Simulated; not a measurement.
**Two self-consistent states of V3Ge2N2**

An SCF can end in more than one state. Here V3Ge2N2, a structure type of another compound, with these elements put in, is run from each state found earlier: which lies lowest, and what else changes?

Computed, not measured: unnamed code, DFT, PBE, with U_eff = 4.92 eV on V d, plane waves, PAW.

### Step 1. The cell

It takes space group P2_1/m (No. 11, monoclinic). Conventional cell: a = 7.622 Å, b = 3.277 Å, c = 8.142 Å, α = 90.00°, β = 112.42°, γ = 90.00°. V (site symmetry m) is surrounded by 3 N at 2.15 to 2.24 Å. V (site symmetry m) has 5 N at 2.09 to 2.34 Å as nearest neighbours. V (site symmetry m) has 2 N at 2.23 Å as nearest neighbours. Ge (site symmetry m) has 2 N at 1.55 to 1.64 Å as nearest neighbours. Ge (site symmetry m) is surrounded by 2 Ge at 2.07 Å. Around N (site symmetry m) lie 1 Ge at 1.64 Å and 5 V at 2.09 to 2.34 Å.

The coordinates stand in the input below.

The states: A, V1 up, V2 down, V3 down, V4 up, V5 down, V6 up (collinear spin); B, V1 up, V2 down, V3 up, V4 down, V5 up, V6 down (collinear spin). Each run reads its own saved solution as saved_state.

### Step 2. State A: the run

Input file input.yaml:

```yaml
crystal:
  lattice:
    - [7.622181, 0.0, 0.0]
    - [0.0, 3.276896, 0.0]
    - [-3.105313, 0.0, 7.5266]
  atoms:
    - { symbol: V, position: [0.3165, 0.25, 0.9442], spin: 2.0 }
    - { symbol: V, position: [0.6835, 0.75, 0.0558], spin: -2.0 }
    - { symbol: V, position: [0.5202, 0.25, 0.6701], spin: -2.0 }
    - { symbol: V, position: [0.4798, 0.75, 0.3299], spin: 2.0 }
    - { symbol: V, position: [0.1175, 0.25, 0.3522], spin: -2.0 }
    - { symbol: V, position: [0.8825, 0.75, 0.6478], spin: 2.0 }
    - { symbol: Ge, position: [0.758, 0.25, 0.3485] }
    - { symbol: Ge, position: [0.242, 0.75, 0.6515] }
    - { symbol: Ge, position: [0.9155, 0.25, 0.9441] }
    - { symbol: Ge, position: [0.0845, 0.75, 0.0559] }
    - { symbol: "N", position: [0.6804, 0.25, 0.5108] }
    - { symbol: "N", position: [0.3196, 0.75, 0.4892] }
    - { symbol: "N", position: [0.5733, 0.25, 0.1784] }
    - { symbol: "N", position: [0.4267, 0.75, 0.8216] }
kpoints:
  mp_grid: { grid: [3, 6, 3], shift: [0, 0, 0] }
magnetization:
  spin_polarized: true
scf:
  occupations: { method: fermi_dirac }
  lower_state_search: "off"
  max_iter: 200
hamiltonian:
  pseudopotentials: { kind: paw }
  xc: pbe
  hubbard:
    sites: [{ species: V, l: d, u_eff: 4.92 }]
    projectors: all-electron-ortho-atomic
basis:
  ecutwfc: 420
  fft_grid_basis: typed
output:
  forces: true
  stress: true
  eigenvalues: true
  bader: true
  populations: true
  elf: true
  write_potential: true
  volumetric_format: npy
  dos:
    e_range: [-12, 8]
    de: 0.05
    projected: { site_lists: { Ge: [Ge], "N": ["N"], V: [V] } }
checkpoint:
  read: saved_state
```

The log of the run, cut to the lines that bear on the results:

```text
Warning: checkpoint.read: basis.xc_grid differs: saved 1, current 2 (points along each axis for each point of the dense box; where the key is left out runs that use forces, runs that use the stress, dielectric runs by a finite field, finite-displacement phonons, runs of [...]
Warning: RAYON_NUM_THREADS=2 ignored (pool sized by the plan → 2); use --threads N
V: projections on atomic orbitals take those of the free atom [Ne] 3s2 3p6 3d3 4s2, of charge +0.00 (hamiltonian.pseudopotentials.projection_atoms); the dataset's partial waves leave at most 5.8e-7 of an orbital's norm unspanned inside its sphere
Ge: projections on atomic orbitals take those of the free atom [Ar] 3d10 4s2 4p2, of charge +0.00 (hamiltonian.pseudopotentials.projection_atoms); the dataset's partial waves leave at most 1.2e-6 of an orbital's norm unspanned inside its sphere
N: projections on atomic orbitals take those of the free atom [He] 2s2 2p3, of charge +0.00 (hamiltonian.pseudopotentials.projection_atoms); the dataset's partial waves leave at most 9.3e-9 of an orbital's norm unspanned inside its sphere
[...]
Pseudopotentials: kind: paw
Pseudopotential: V, paw, valence charge 13, recommended cutoff 420 eV (normal), V.paw
Pseudopotential: Ge, paw, valence charge 14, recommended cutoff 420 eV (normal), Ge.paw
Pseudopotential: N, paw, valence charge 5, recommended cutoff 420 eV (normal), N.paw
Functional definition: PBE
[...]
Crystal: 14 atoms, lattice volume = 187.993 Å³
[...]
  atom   7  Ge    13.22907518     0.00000000     4.58252889
  atom   8  Ge   -13.11888592     0.00000000    -5.37880778
[...]
--- Stress (GPa, compression-positive) ---
       29.939584       0.000000       8.675211
        0.000000      23.787971       0.000000
        8.675301       0.000000      52.199167
  P = ⅓ Tr σ = 35.3089 GPa (353.089 kbar)
--- Band table (eV; the first three rows and the last of 40) ---
[...]
Occupation matrices written to <dir>
--- Löwdin populations: 14 sites ---
  site symbol       q [e]    m [muB]
     0      V     12.0671     2.8996
     1      V     12.0691    -2.9524
     2      V     12.0287    -2.8728
     3      V     12.0212     2.8182
     4      V     12.2636    -3.4131
     5      V     12.0545     2.9084
     6     Ge     13.7220     0.0276
     7     Ge     13.7144    -0.0770
     8     Ge     14.5959    -0.0408
     9     Ge     14.5212     0.0218
    10      N      6.0431    -0.0302
    11      N      6.0304     0.0168
    12      N      6.0491    -0.0335
    13      N      6.0535     0.0054
  spilling = 0.004976 (of n_electrons = 154.000000)
--- Bader charges: 14 sites ---
  site symbol  charge [e]  shift [e]    m [muB]
     0      V      1.2553     0.0002     2.6940
     1      V      1.2436     0.0003    -2.7429
     2      V      1.3270     0.0012    -2.6844
     3      V      1.3438     0.0011     2.6258
     4      V      0.9511     0.0001    -3.1527
     5      V      1.1686     0.0006     2.7328
     6     Ge      0.7317     0.0230    -0.0247
     7     Ge      0.7230     0.0231    -0.0506
     8     Ge     -0.8062     0.0023    -0.0733
     9     Ge     -0.7227     0.0017    -0.0059
    10      N     -1.7970     0.0091     0.0380
    11      N     -1.7904     0.0089    -0.0998
    12      N     -1.8129     0.0110    -0.0029
    13      N     -1.8148     0.0110    -0.0229
  estimated error of the sums over rays = 6.2e-4 e
```

Run time: 3.7 min. Hardware: 2 threads of an Arm CPU, shared host; peak memory 1 GiB.

### Step 3. State A: levels and charges

States per cell by energy window, from dos.tsv and pdos.tsv (tetrahedra; eV from the Fermi level):

```csv
from,to,total,up,down,Ge p,N p,V s,V d
-8.0,-7.0,3.92,1.91,2.01,1.07,1.33,0.33,0.45
-7.0,-6.0,4.85,2.41,2.44,0.98,2.34,0.29,0.82
-6.0,-5.0,7.47,3.81,3.66,1.27,3.82,0.24,1.69
-5.0,-4.0,7.26,3.79,3.47,1.21,2.38,0.17,3.16
-4.0,-3.0,8.09,4.57,3.52,1.36,2.11,0.19,4.04
-3.0,-2.0,9.27,4.40,4.88,1.13,2.24,0.22,5.27
-2.0,-1.0,7.66,3.49,4.16,1.30,1.53,0.19,4.20
-1.0,0.0,3.28,1.07,2.21,0.88,0.44,0.12,1.54
0.0,1.0,3.04,1.82,1.22,0.94,0.31,0.19,1.36
1.0,2.0,5.58,2.91,2.67,0.81,0.36,0.33,3.41
2.0,3.0,9.43,4.66,4.77,0.94,0.62,0.57,6.10
3.0,4.0,10.82,4.59,6.21,0.86,0.59,0.75,7.24
```

Gathered by element (positive charge: electrons given up):

```csv
element,atoms,Bader charge (e),Bader volume (Å³),Löwdin charge (e),"Bader moment, size (μB)"
V,6,+0.95 to +1.34,11.1 to 13.3,+0.74 to +0.98,2.63 to 3.15
Ge,4,-0.81 to +0.73,14.8 to 20.1,-0.60 to +0.29,0.01 to 0.07
N,4,-1.81 to -1.79,11.8 to 11.9,-1.05 to -1.03,0.00 to 0.10
```

Löwdin charges rest on a small set of atomic orbitals that misses 0.5 % of the electrons, so they need not add up to the cell's charge and can differ from Bader's even in sign.

Eigenvalues of the corrected shells' occupation matrices:

```csv
atom,shell,spin,eigenvalues
V1,d,up,0.19 0.20 0.95 0.96 0.97
V1,d,down,0.04 0.04 0.05 0.12 0.13
V2,d,up,0.04 0.04 0.05 0.12 0.12
V2,d,down,0.20 0.20 0.96 0.96 0.97
V3,d,up,0.04 0.05 0.06 0.10 0.13
V3,d,down,0.14 0.20 0.94 0.95 0.98
V4,d,up,0.13 0.20 0.94 0.95 0.98
V4,d,down,0.05 0.06 0.07 0.10 0.13
V5,d,up,0.03 0.03 0.04 0.06 0.09
V5,d,down,0.14 0.80 0.83 0.88 0.96
V6,d,up,0.15 0.23 0.94 0.95 0.97
V6,d,down,0.04 0.05 0.06 0.10 0.12
```

The main site moments: V1 up, V2 down, V3 down, V4 up, V5 down, V6 up.

### Step 4. State B: the run

Edit input.yaml of step 2 so:

```diff
@@ -8,6 +8,6 @@
     - { symbol: V, position: [0.6835, 0.75, 0.0558], spin: -2.0 }
-    - { symbol: V, position: [0.5202, 0.25, 0.6701], spin: -2.0 }
-    - { symbol: V, position: [0.4798, 0.75, 0.3299], spin: 2.0 }
-    - { symbol: V, position: [0.1175, 0.25, 0.3522], spin: -2.0 }
-    - { symbol: V, position: [0.8825, 0.75, 0.6478], spin: 2.0 }
+    - { symbol: V, position: [0.5202, 0.25, 0.6701], spin: 2.0 }
+    - { symbol: V, position: [0.4798, 0.75, 0.3299], spin: -2.0 }
+    - { symbol: V, position: [0.1175, 0.25, 0.3522], spin: 2.0 }
+    - { symbol: V, position: [0.8825, 0.75, 0.6478], spin: -2.0 }
     - { symbol: Ge, position: [0.758, 0.25, 0.3485] }
@@ -20,4 +20,19 @@
     - { symbol: "N", position: [0.4267, 0.75, 0.8216] }
+  symmetry: { detect: false, time_reversal: true }
 kpoints:
   mp_grid: { grid: [3, 6, 3], shift: [0, 0, 0] }
+  band_path:
+    path:
+      - [0.0, 0.0, 0.0]
+      - [0.0, 0.5, 0.0]
+      - [0.0, 0.5, 0.5]
+      - [0.0, 0.0, 0.5]
+      - [0.0, 0.0, 0.0]
+      - [-0.5, 0.0, 0.5]
+      - [-0.5, 0.5, 0.5]
+      - [0.0, 0.5, 0.0]
+      - [-0.5, 0.5, 0.0]
+      - [-0.5, 0.0, 0.0]
+      - [0.0, 0.0, 0.0]
+    npoints: 6
 magnetization:
```

The log of the run, cut to the lines that bear on the results:

```text
Warning: checkpoint.read: basis.xc_grid differs: saved 1, current 2 (points along each axis for each point of the dense box; where the key is left out runs that use forces, runs that use the stress, dielectric runs by a finite field, finite-displacement phonons, runs of [...]
Warning: RAYON_NUM_THREADS=2 ignored (pool sized by the plan → 2); use --threads N
V: projections on atomic orbitals take those of the free atom [Ne] 3s2 3p6 3d3 4s2, of charge +0.00 (hamiltonian.pseudopotentials.projection_atoms); the dataset's partial waves leave at most 5.8e-7 of an orbital's norm unspanned inside its sphere
Ge: projections on atomic orbitals take those of the free atom [Ar] 3d10 4s2 4p2, of charge +0.00 (hamiltonian.pseudopotentials.projection_atoms); the dataset's partial waves leave at most 1.2e-6 of an orbital's norm unspanned inside its sphere
[...]
     3      V     12.0338    -2.8567
     4      V     12.0636     2.9414
     5      V     12.0636    -2.9414
     6     Ge     13.7595    -0.0035
     7     Ge     13.7595     0.0035
     8     Ge     14.5865     0.0586
     9     Ge     14.5865    -0.0586
    10      N      6.0491     0.0385
    11      N      6.0491    -0.0385
    12      N      6.0546     0.0110
    13      N      6.0546    -0.0110
  spilling = 0.004901 (of n_electrons = 154.000000)
--- Bader charges: 14 sites ---
  site symbol  charge [e]  shift [e]    m [muB]
     0      V      1.2436     0.0002     2.7188
     1      V      1.2437     0.0002    -2.7188
     2      V      1.3268     0.0012     2.6640
     3      V      1.3268     0.0012    -2.6640
     4      V      1.1594     0.0008     2.7601
     5      V      1.1594     0.0008    -2.7601
     6     Ge      0.6781     0.0232    -0.0227
     7     Ge      0.6782     0.0232     0.0227
     8     Ge     -0.7911     0.0023    -0.0243
     9     Ge     -0.7911     0.0023     0.0243
    10      N     -1.8016     0.0091    -0.0292
    11      N     -1.8017     0.0091     0.0292
    12      N     -1.8152     0.0111    -0.0762
    13      N     -1.8152     0.0111     0.0762
  estimated error of the sums over rays = 6.7e-4 e
```

It took 20 min on 2 threads of an Arm CPU, shared host; peak memory 3.2 GiB.

### Step 5. What state B looks like

Counts of states in windows (eV from the Fermi level; tetrahedra), total and projected:

```csv
from,to,total,up,down,Ge p,N p,V s,V d
-8.0,-7.0,4.42,2.21,2.21,1.19,1.52,0.38,0.53
-7.0,-6.0,5.66,2.83,2.83,1.05,2.87,0.29,1.03
-6.0,-5.0,7.66,3.83,3.83,1.27,3.68,0.22,2.08
-5.0,-4.0,7.35,3.68,3.68,1.17,2.30,0.17,3.40
-4.0,-3.0,8.98,4.49,4.49,1.39,1.86,0.20,5.12
-3.0,-2.0,9.52,4.75,4.75,1.11,2.29,0.23,5.41
-2.0,-1.0,5.76,2.88,2.88,1.37,1.24,0.18,2.50
-1.0,0.0,2.22,1.11,1.11,0.74,0.37,0.09,0.86
0.0,1.0,3.36,1.68,1.68,0.86,0.32,0.21,1.67
1.0,2.0,7.94,3.97,3.97,0.88,0.41,0.43,5.25
2.0,3.0,8.53,4.27,4.27,0.85,0.55,0.60,5.44
3.0,4.0,13.15,6.57,6.57,0.98,0.76,0.69,9.21
```

Gathered by element (positive charge: electrons given up):

```csv
element,atoms,Bader charge (e),Bader volume (Å³),Löwdin charge (e),"Bader moment, size (μB)"
V,6,+1.16 to +1.33,11.2 to 12.7,+0.92 to +0.97,2.66 to 2.76
Ge,4,-0.79 to +0.68,14.9 to 20.0,-0.59 to +0.24,0.02
N,4,-1.82 to -1.80,11.8 to 11.9,-1.05,0.03 to 0.08
```

The Löwdin projection spills 0.5 % of the electrons and depends on the orbitals chosen; where it disagrees with Bader's partition, neither is an observable.

Occupation eigenvalues of the Hubbard shells:

```csv
atom,shell,spin,eigenvalues
V1,d,up,0.20 0.20 0.96 0.96 0.97
V1,d,down,0.03 0.04 0.05 0.12 0.13
V2,d,up,0.03 0.04 0.05 0.12 0.13
V2,d,down,0.20 0.20 0.96 0.96 0.97
V3,d,up,0.14 0.20 0.94 0.95 0.98
V3,d,down,0.04 0.06 0.06 0.10 0.13
V4,d,up,0.04 0.06 0.06 0.10 0.13
V4,d,down,0.14 0.20 0.94 0.95 0.98
V5,d,up,0.16 0.23 0.94 0.96 0.98
V5,d,down,0.04 0.05 0.06 0.10 0.12
V6,d,up,0.04 0.05 0.06 0.10 0.12
V6,d,down,0.16 0.23 0.94 0.96 0.98
```

The main site moments: V1 up, V2 down, V3 up, V4 down, V5 up, V6 down.

### Step 6. Comparison

```csv
state,free energy (meV/atom),largest site moment (μB),size of the net moment (μB/cell),gap (eV),pressure (GPa),largest force (eV/Å),SCF cycles
A,5.0,3.15,0.77,metal,35.3,14.18,19
B,0.0,2.76,0.00,metal,35.4,14.15,48
```

State B lies lowest, 5.0 meV per atom under state A. Every run converged, so convergence alone does not show that a state is the lowest.

Keep in mind: the k mesh is coarse if the cell is a metal; atoms or cell far from equilibrium.
